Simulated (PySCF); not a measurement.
# C₂H₆OSSi: core binding energies at several levels of theory

Aim: compute the core binding energies of C₂H₆OSSi (`CC(=O)S[SiH3]`) at several levels, and see how far they spread and what each costs.

The runs use PySCF 2.14.0, with density-fitted response routines of our own; the level of theory stands in each step. All values are computed, except where a source is named. Atoms are numbered from 0 throughout.

### Step 1. Starting geometry

11 atoms, charge 0, multiplicity 1; geometry from: GFN2-xTB. The atoms were then displaced at random by about 0.01 Å, so the start is not that level's minimum.

Bonds of the start (Å): C0–C1 1.48, C1–O2 1.22, C1–S3 1.76, S3–Si4 2.18, C0–H5 1.06, C0–H6 1.11, C0–H7 1.08, Si4–H8 1.43, Si4–H9 1.44, Si4–H10 1.47.

### Step 2. Geometry optimisation at PBE0-D3(BJ)/def2-SVP

What the job is given:

```
{"job": {"xc": "PBE0", "basis": "def2-SVP", "d3": "d3bj", "grid": 1, "shake": 0.01, "kind": "geom"}, "charge": 0, "multiplicity": 1}
C     -1.701060    -1.063800     0.522940
C     -0.501380    -0.358360     0.010420
O     -0.059250    -0.478560    -1.116290
S      0.367170     0.697770     1.112370
Si     1.788450     1.098210    -0.493840
H     -1.469690    -1.638880     1.383720
H     -2.436270    -0.294180     0.839880
H     -2.135680    -1.659340    -0.264290
H      2.466740    -0.144480    -0.726910
H      1.057860     1.787470    -1.521620
H      2.661210     2.028320     0.237960
```

Started as:

```
> OMP_NUM_THREADS=1 python probes_run.py task.json out
```

This one command runs all jobs of the session in turn.

Output:

```text
step   0  E = -841.98667512  max force = 0.029102
step   1  E = -841.99512118  max force = 0.008084
step   2  E = -841.99577700  max force = 0.004208
step   3  E = -841.99586496  max force = 0.003051
step   4  E = -841.99589376  max force = 0.001240
step   5  E = -841.99591655  max force = 0.000268
step   6  E = -841.99591707  max force = 0.000127
optimisation converged
```

It took 30 s on 1 thread of Arm Neoverse V1, shared host; peak memory 0.45 GiB.

Step by step:

```tsv
step	energy from step 0 (eV)	largest force component (eV/Å)
0	0.0000	1.4965
1	-0.2298	0.4157
2	-0.2477	0.2164
3	-0.2501	0.1569
4	-0.2509	0.0638
5	-0.2515	0.0138
6	-0.2515	0.0065
```

Distances of close pairs at the start and the end, largest changes first:

```tsv
bond	before (Å)	after (Å)	change (Å)
Si4–H8	1.435	1.487	+0.053
Si4–H9	1.437	1.487	+0.050
C1–S3	1.756	1.798	+0.042
C0–H5	1.061	1.100	+0.039
Si4–H10	1.470	1.492	+0.021
C0–H7	1.079	1.097	+0.019
C0–C1	1.483	1.502	+0.018
C1–O2	1.216	1.203	-0.013
```

The end geometry stands in the next job.

```tsv
at the end point	value
rotational constants (GHz, main isotopes)	6.258, 2.092, 1.614
dipole moment (D)	1.36
```

### Step 3. Core-electron binding energies: SCAN, X2C

What the job is given:

```
{"job": {"kind": "xps"}, "charge": 0, "multiplicity": 1}
C     -1.782824    -1.068999     0.557090
C     -0.566002    -0.449241    -0.067338
O     -0.212627    -0.637263    -1.202303
S      0.351460     0.630406     1.039595
Si     1.862410     1.175216    -0.418543
H     -1.497638    -1.645307     1.449850
H     -2.479200    -0.281338     0.881905
H     -2.270264    -1.723680    -0.176131
H      2.646344    -0.016028    -0.841359
H      1.250521     1.874186    -1.580113
H      2.735603     2.116328     0.341610
```

Method: delta-SCF UKS SCAN, pcX-2 on the ionised atom, pcseg-1 elsewhere, spin-free X2C.

Output:

```text
ground state, core basis on atom 0 (C), 139 functions
  cycle   1  E = -844.16519378  |g| = 7.07e-01
  cycle   2  E = -843.55817955  |g| = 1.82e+00
  cycle   3  E = -844.24698051  |g| = 2.81e-01
  cycle   4  E = -844.26676144  |g| = 9.08e-02
  cycle   5  E = -844.26872683  |g| = 3.96e-02
  cycle   6  E = -844.26915446  |g| = 8.95e-03
  cycle   7  E = -844.26918218  |g| = 2.14e-03
  cycle   8  E = -844.26918238  |g| = 4.21e-04
  E(ground) = -844.32146206 Eh
hole in C 1s of atom 0
  cycle   1  E = -832.99921669  |g| = 1.50e+00
  cycle   2  E = -832.11473064  |g| = 1.95e+00
  cycle   3  E = -833.40603634  |g| = 5.92e-01
  cycle   4  E = -833.45096942  |g| = 5.28e-01
  cycle   5  E = -833.54507444  |g| = 1.62e-01
  cycle   6  E = -833.55792933  |g| = 7.11e-02
  cycle   7  E = -833.56071982  |g| = 1.08e-02
  cycle   8  E = -833.56077840  |g| = 4.82e-03
  cycle   9  E = -833.56079568  |g| = 1.09e-03
  cycle  10  E = -833.56079653  |g| = 6.99e-04
  cycle  11  E = -833.56079705  |g| = 2.65e-04
  E(ion) = -833.61243818 Eh   <S^2> = 0.7675   hole on atom = 1.000   binding energy = 291.407 eV
ground state, core basis on atom 1 (C), 139 functions
  cycle   1  E = -844.27573750  |g| = 5.87e-02
  cycle   2  E = -844.27568672  |g| = 2.33e-02
  cycle   3  E = -844.27562648  |g| = 2.91e-02
  cycle   4  E = -844.27581287  |g| = 1.02e-02
  cycle   5  E = -844.27583379  |g| = 1.69e-03
  cycle   6  E = -844.27583272  |g| = 4.95e-04
  E(ground) = -844.32830486 Eh
hole in C 1s of atom 1
  cycle   1  E = -832.90198300  |g| = 1.51e+00
  cycle   2  E = -830.15736509  |g| = 2.62e+00
  cycle   3  E = -833.16385574  |g| = 7.07e-01
  cycle   4  E = -832.76812471  |g| = 1.09e+00
  cycle   5  E = -833.43252576  |g| = 2.58e-01
  cycle   6  E = -833.47171507  |g| = 8.50e-02
  cycle   7  E = -833.47655638  |g| = 1.99e-02
  cycle   8  E = -833.47682531  |g| = 7.84e-03
  cycle   9  E = -833.47686404  |g| = 3.80e-03
  cycle  10  E = -833.47687545  |g| = 1.59e-03
  cycle  11  E = -833.47687953  |g| = 8.85e-04
  cycle  12  E = -833.47687905  |g| = 3.51e-04
  E(ion) = -833.52872094 Eh   <S^2> = 0.7965   hole on atom = 1.000   binding energy = 293.872 eV
ground state, core basis on atom 2 (O), 139 functions
  cycle   1  E = -844.29745257  |g| = 9.93e-02
  cycle   2  E = -844.29516411  |g| = 1.13e-01
  cycle   3  E = -844.29640227  |g| = 8.31e-02
  cycle   4  E = -844.29779091  |g| = 7.80e-03
  cycle   5  E = -844.29780640  |g| = 1.28e-03
  cycle   6  E = -844.29780773  |g| = 5.30e-04
  cycle   7  E = -844.29780543  |g| = 9.28e-05
  E(ground) = -844.34760741 Eh
hole in O 1s of atom 2
  cycle   1  E = -823.68344847  |g| = 2.23e+00
  cycle   2  E = -822.51275902  |g| = 2.46e+00
  cycle   3  E = -824.08091696  |g| = 8.33e-01
  cycle   4  E = -824.12157323  |g| = 8.02e-01
  cycle   5  E = -824.52436904  |g| = 9.90e-02
  cycle   6  E = -824.52888379  |g| = 5.67e-02
  cycle   7  E = -824.53086221  |g| = 1.09e-02
  cycle   8  E = -824.53093187  |g| = 2.64e-03
  cycle   9  E = -824.53093646  |g| = 1.28e-03
  cycle  10  E = -824.53093817  |g| = 5.63e-04
  cycle  11  E = -824.53093795  |g| = 3.22e-04
  E(ion) = -824.58255077 Eh   <S^2> = 0.7662   hole on atom = 1.000   binding energy = 537.835 eV
ground state, core basis on atom 3 (S), 150 functions
  cycle   1  E = -844.41567745  |g| = 4.09e-01
  cycle   2  E = -844.41191239  |g| = 1.57e-01
  cycle   3  E = -844.39581906  |g| = 3.25e-01
  cycle   4  E = -844.41640448  |g| = 3.12e-02
  cycle   5  E = -844.41669896  |g| = 6.85e-03
  cycle   6  E = -844.41670432  |g| = 2.59e-03
  cycle   7  E = -844.41670867  |g| = 5.33e-04
  cycle   8  E = -844.41670825  |g| = 1.47e-04
  E(ground) = -844.45519307 Eh
hole in S 1s of atom 3
  cycle   1  E = -752.16967883  |g| = 5.08e+00
  cycle   2  E = -751.70594550  |g| = 2.54e+00
  cycle   3  E = -750.77446069  |g| = 2.13e+00
  cycle   4  E = -753.31912284  |g| = 3.82e-01
  cycle   5  E = -753.33404288  |g| = 3.59e-01
  cycle   6  E = -753.39457695  |g| = 9.98e-02
  cycle   7  E = -753.39763977  |g| = 4.21e-02
  cycle   8  E = -753.39837465  |g| = 6.84e-03
  cycle   9  E = -753.39839530  |g| = 2.75e-03
  cycle  10  E = -753.39839930  |g| = 4.81e-04
  E(ion) = -753.42772414 Eh   <S^2> = 0.7514   hole on atom = 1.000   binding energy = 2476.984 eV
hole in S 2p of atom 3
  cycle   1  E = -837.72217446  |g| = 1.53e+00
  cycle   2  E = -836.95025323  |g| = 1.77e+00
  cycle   3  E = -837.73196161  |g| = 9.87e-01
  cycle   4  E = -838.15963443  |g| = 2.03e-01
  cycle   5  E = -838.16754357  |g| = 1.20e-01
  cycle   6  E = -838.17486140  |g| = 3.62e-02
  cycle   7  E = -838.17546782  |g| = 1.21e-02
  cycle   8  E = -838.17553816  |g| = 3.72e-03
  cycle   9  E = -838.17554495  |g| = 1.15e-03
  cycle  10  E = -838.17554599  |g| = 3.39e-04
  E(ion) = -838.21957724 Eh   <S^2> = 0.7555   hole on atom = 1.001   binding energy = 169.680 eV
  2p3/2 = 169.146 eV   2p1/2 = 170.381 eV
ground state, core basis on atom 4 (Si), 150 functions
  cycle   1  E = -844.36237678  |g| = 2.88e-01
  cycle   2  E = -844.36202576  |g| = 5.38e-02
  cycle   3  E = -844.36021089  |g| = 9.21e-02
  cycle   4  E = -844.36255058  |g| = 2.51e-02
  cycle   5  E = -844.36265013  |g| = 9.07e-03
  cycle   6  E = -844.36266822  |g| = 5.70e-04
  cycle   7  E = -844.36266896  |g| = 1.40e-04
  E(ground) = -844.37333850 Eh
hole in Si 1s of atom 4
  cycle   1  E = -775.41257408  |g| = 4.35e+00
  cycle   2  E = -775.25349650  |g| = 2.24e+00
  cycle   3  E = -775.87146069  |g| = 9.22e-01
  cycle   4  E = -776.39121385  |g| = 3.54e-01
  cycle   5  E = -776.46835375  |g| = 1.03e-01
  cycle   6  E = -776.47115802  |g| = 8.30e-02
  cycle   7  E = -776.47356207  |g| = 3.32e-02
  cycle   8  E = -776.47395247  |g| = 1.26e-02
  cycle   9  E = -776.47404089  |g| = 3.11e-03
  cycle  10  E = -776.47404727  |g| = 9.78e-04
  cycle  11  E = -776.47404838  |g| = 2.40e-04
  E(ion) = -776.49348364 Eh   <S^2> = 0.7526   hole on atom = 1.000   binding energy = 1847.105 eV
hole in Si 2p of atom 4
  cycle   1  E = -840.07120739  |g| = 1.23e+00
  cycle   2  E = -839.75301280  |g| = 1.23e+00
  cycle   3  E = -840.29935854  |g| = 3.73e-01
  cycle   4  E = -840.39093599  |g| = 1.10e-01
  cycle   5  E = -840.39692726  |g| = 6.11e-02
  cycle   6  E = -840.39821040  |g| = 3.21e-02
  cycle   7  E = -840.39859842  |g| = 8.27e-03
  cycle   8  E = -840.39862778  |g| = 3.31e-03
  cycle   9  E = -840.39863531  |g| = 8.13e-04
  cycle  10  E = -840.39863716  |g| = 2.49e-04
  E(ion) = -840.42118896 Eh   <S^2> = 0.7528   hole on atom = 1.003   binding energy = 107.543 eV
  2p3/2 = 107.291 eV   2p1/2 = 107.916 eV
```

Run time: 36 s. Hardware: 1 thread of Arm Neoverse V1, shared host; peak memory 0.48 GiB.

Binding energies by hole, beside the orbital energy of the ground state; the difference holds orbital relaxation and, for a density functional, its self-interaction error:

```tsv
hole	stands for	environment	ΔSCF (eV; 2p as the shell's mean)	−ε (eV)	⟨S²⟩
C1s on C0	C0	methyl carbon α to a carbonyl	291.41	274.3	0.767
C1s on C1	C1	thioester carbonyl carbon	293.87	277.1	0.797
O1s on O2	O2	carbonyl oxygen	537.83	516.9	0.766
S1s on S3	S3	sulfur bonded to C, Si	2476.98	2415.2	0.751
S2p on S3	S3	sulfur bonded to C, Si	169.56	158.3	0.756
Si1s on Si4	Si4	silicon bonded to S, 3 H	1847.10	1794.0	0.753
Si2p on Si4	Si4	silicon bonded to S, 3 H	107.50	96.8	0.753
```

With the spin-orbit splitting: S3 2p3/2 169.15, 2p1/2 170.38 eV; Si4 2p3/2 107.29, 2p1/2 107.92 eV. The table gives each 2p level as the mean over the whole 2p shell (two parts 2p3/2, one part 2p1/2), which differs a little from the single hole in the log.

### Step 4. Core holes by ΔSCF: B3LYP, X2C

Same as in step 3 but for these lines:

```diff
@@ -1,2 +1,2 @@
-{"job": {"kind": "xps"}, "charge": 0, "multiplicity": 1}
+{"job": {"kind": "xps", "xc": "B3LYP"}, "charge": 0, "multiplicity": 1}
 C     -1.782824    -1.068999     0.557090
```

With the program's defaults for keys left out, this is: delta-SCF UKS B3LYP, pcX-2 on the ionised atom, pcseg-1 elsewhere, spin-free X2C.

Output:

```text
ground state, core basis on atom 0 (C), 139 functions
  cycle   1  E = -844.24368050  |g| = 7.71e-01
  cycle   2  E = -843.71342105  |g| = 1.80e+00
  cycle   3  E = -844.35498052  |g| = 1.97e-01
  cycle   4  E = -844.36463875  |g| = 7.54e-02
  cycle   5  E = -844.36609038  |g| = 2.19e-02
  cycle   6  E = -844.36621158  |g| = 4.91e-03
  cycle   7  E = -844.36621891  |g| = 1.08e-03
  cycle   8  E = -844.36621895  |g| = 3.23e-04
  E(ground) = -844.36555140 Eh
hole in C 1s of atom 0
  cycle   1  E = -833.10056146  |g| = 1.51e+00
  cycle   2  E = -832.46642730  |g| = 1.82e+00
  cycle   3  E = -833.56343290  |g| = 4.70e-01
  cycle   4  E = -833.58475385  |g| = 4.29e-01
  cycle   5  E = -833.65084633  |g| = 7.23e-02
  cycle   6  E = -833.65328929  |g| = 3.46e-02
  cycle   7  E = -833.65396717  |g| = 5.40e-03
  cycle   8  E = -833.65398670  |g| = 1.43e-03
  cycle   9  E = -833.65398804  |g| = 4.78e-04
  E(ion) = -833.65331715 Eh   <S^2> = 0.7596   hole on atom = 1.000   binding energy = 291.495 eV
ground state, core basis on atom 1 (C), 139 functions
  cycle   1  E = -844.37197483  |g| = 4.81e-02
  cycle   2  E = -844.37165459  |g| = 4.83e-02
  cycle   3  E = -844.37199489  |g| = 2.66e-02
  cycle   4  E = -844.37211057  |g| = 8.69e-03
  cycle   5  E = -844.37212946  |g| = 8.97e-04
  cycle   6  E = -844.37212923  |g| = 1.81e-04
  E(ground) = -844.37155303 Eh
hole in C 1s of atom 1
  cycle   1  E = -833.00346254  |g| = 1.52e+00
  cycle   2  E = -830.75689702  |g| = 2.48e+00
  cycle   3  E = -833.31492067  |g| = 6.52e-01
  cycle   4  E = -833.17186929  |g| = 8.72e-01
  cycle   5  E = -833.55761580  |g| = 1.34e-01
  cycle   6  E = -833.56690131  |g| = 4.72e-02
  cycle   7  E = -833.56839776  |g| = 7.55e-03
  cycle   8  E = -833.56843141  |g| = 3.45e-03
  cycle   9  E = -833.56844190  |g| = 1.73e-03
  cycle  10  E = -833.56844459  |g| = 6.64e-04
  cycle  11  E = -833.56844770  |g| = 4.27e-04
  E(ion) = -833.56791180 Eh   <S^2> = 0.7720   hole on atom = 1.000   binding energy = 293.982 eV
ground state, core basis on atom 2 (O), 139 functions
  cycle   1  E = -844.39330492  |g| = 7.47e-02
  cycle   2  E = -844.39201369  |g| = 9.33e-02
  cycle   3  E = -844.39328460  |g| = 4.13e-02
  cycle   4  E = -844.39359563  |g| = 1.80e-03
  cycle   5  E = -844.39359829  |g| = 6.61e-04
  cycle   6  E = -844.39359834  |g| = 1.24e-04
  E(ground) = -844.39297129 Eh
hole in O 1s of atom 2
  cycle   1  E = -823.79192833  |g| = 2.24e+00
  cycle   2  E = -822.89763988  |g| = 2.39e+00
  cycle   3  E = -824.36057254  |g| = 6.66e-01
  cycle   4  E = -824.36473360  |g| = 6.70e-01
  cycle   5  E = -824.63233787  |g| = 6.90e-02
  cycle   6  E = -824.63401044  |g| = 3.58e-02
  cycle   7  E = -824.63476196  |g| = 4.13e-03
  cycle   8  E = -824.63477304  |g| = 9.84e-04
  cycle   9  E = -824.63477426  |g| = 5.26e-04
  cycle  10  E = -824.63477455  |g| = 1.78e-04
  E(ion) = -824.63420170 Eh   <S^2> = 0.7591   hole on atom = 1.000   binding energy = 537.664 eV
ground state, core basis on atom 3 (S), 150 functions
  cycle   1  E = -844.50120024  |g| = 2.24e-01
  cycle   2  E = -844.50027505  |g| = 8.86e-02
  cycle   3  E = -844.49788491  |g| = 1.39e-01
  cycle   4  E = -844.50162913  |g| = 1.12e-02
  cycle   5  E = -844.50165174  |g| = 2.48e-03
  cycle   6  E = -844.50165368  |g| = 4.81e-04
  E(ground) = -844.50108595 Eh
hole in S 1s of atom 3
  cycle   1  E = -752.33702516  |g| = 5.14e+00
  cycle   2  E = -752.25296547  |g| = 2.41e+00
  cycle   3  E = -752.18805398  |g| = 1.66e+00
  cycle   4  E = -753.44271898  |g| = 5.00e-01
  cycle   5  E = -753.52708224  |g| = 2.52e-01
  cycle   6  E = -753.54982210  |g| = 7.72e-02
  cycle   7  E = -753.55230612  |g| = 2.90e-02
  cycle   8  E = -753.55269892  |g| = 3.23e-03
  cycle   9  E = -753.55270407  |g| = 1.33e-03
  cycle  10  E = -753.55270525  |g| = 2.14e-04
  E(ion) = -753.55212859 Eh   <S^2> = 0.7517   hole on atom = 1.000   binding energy = 2474.847 eV
hole in S 2p of atom 3
  cycle   1  E = -837.83636568  |g| = 1.52e+00
  cycle   2  E = -837.43476621  |g| = 1.54e+00
  cycle   3  E = -838.02871083  |g| = 7.62e-01
  cycle   4  E = -838.26373204  |g| = 1.81e-01
  cycle   5  E = -838.27292125  |g| = 7.81e-02
  cycle   6  E = -838.27600561  |g| = 1.97e-02
  cycle   7  E = -838.27620364  |g| = 2.98e-03
  cycle   8  E = -838.27620713  |g| = 1.35e-03
  cycle   9  E = -838.27620821  |g| = 2.51e-04
  E(ion) = -838.27567370 Eh   <S^2> = 0.7535   hole on atom = 1.001   binding energy = 169.402 eV
  2p3/2 = 168.905 eV   2p1/2 = 170.129 eV
ground state, core basis on atom 4 (Si), 150 functions
  cycle   1  E = -844.43209609  |g| = 1.65e-01
  cycle   2  E = -844.43216716  |g| = 3.76e-02
  cycle   3  E = -844.43214667  |g| = 2.93e-02
  cycle   4  E = -844.43227690  |g| = 1.54e-02
  cycle   5  E = -844.43232015  |g| = 2.53e-03
  cycle   6  E = -844.43232332  |g| = 3.70e-04
  E(ground) = -844.43181479 Eh
hole in Si 1s of atom 4
  cycle   1  E = -775.52075555  |g| = 4.39e+00
  cycle   2  E = -775.69925564  |g| = 2.08e+00
  cycle   3  E = -776.27011396  |g| = 7.27e-01
  cycle   4  E = -776.53473145  |g| = 3.29e-01
  cycle   5  E = -776.58711123  |g| = 1.95e-01
  cycle   6  E = -776.60185223  |g| = 4.62e-02
  cycle   7  E = -776.60266889  |g| = 8.72e-03
  cycle   8  E = -776.60271425  |g| = 1.99e-03
  cycle   9  E = -776.60271730  |g| = 5.60e-04
  cycle  10  E = -776.60271670  |g| = 2.52e-04
  E(ion) = -776.60222046 Eh   <S^2> = 0.7520   hole on atom = 1.000   binding energy = 1845.737 eV
hole in Si 2p of atom 4
  cycle   1  E = -840.14939022  |g| = 1.22e+00
  cycle   2  E = -840.04594850  |g| = 1.08e+00
  cycle   3  E = -840.43582299  |g| = 2.58e-01
  cycle   4  E = -840.47585001  |g| = 1.04e-01
  cycle   5  E = -840.47887022  |g| = 8.63e-02
  cycle   6  E = -840.48176491  |g| = 9.41e-03
  cycle   7  E = -840.48181115  |g| = 2.00e-03
  cycle   8  E = -840.48181326  |g| = 9.22e-04
  cycle   9  E = -840.48181417  |g| = 3.62e-04
  E(ion) = -840.48136864 Eh   <S^2> = 0.7532   hole on atom = 1.002   binding energy = 107.497 eV
  2p3/2 = 107.240 eV   2p1/2 = 107.861 eV
```

Wall time 44 s (1 thread of Arm Neoverse V1, shared host); peak memory 0.56 GiB.

The holes in one table. −ε is the ground-state orbital energy:

```tsv
hole	stands for	environment	ΔSCF (eV; 2p as the shell's mean)	−ε (eV)	⟨S²⟩
C1s on C0	C0	methyl carbon α to a carbonyl	291.49	277.6	0.760
C1s on C1	C1	thioester carbonyl carbon	293.98	280.5	0.772
O1s on O2	O2	carbonyl oxygen	537.66	521.2	0.759
S1s on S3	S3	sulfur bonded to C, Si	2474.85	2425.3	0.752
S2p on S3	S3	sulfur bonded to C, Si	169.31	160.5	0.754
Si1s on Si4	Si4	silicon bonded to S, 3 H	1845.74	1803.5	0.752
Si2p on Si4	Si4	silicon bonded to S, 3 H	107.45	99.4	0.753
```

With the spin-orbit splitting: S3 2p3/2 168.91, 2p1/2 170.13 eV; Si4 2p3/2 107.24, 2p1/2 107.86 eV. The table gives each 2p level as the mean over the whole 2p shell (two parts 2p3/2, one part 2p1/2), which differs a little from the single hole in the log.

(Continued in part 2 of 4.)
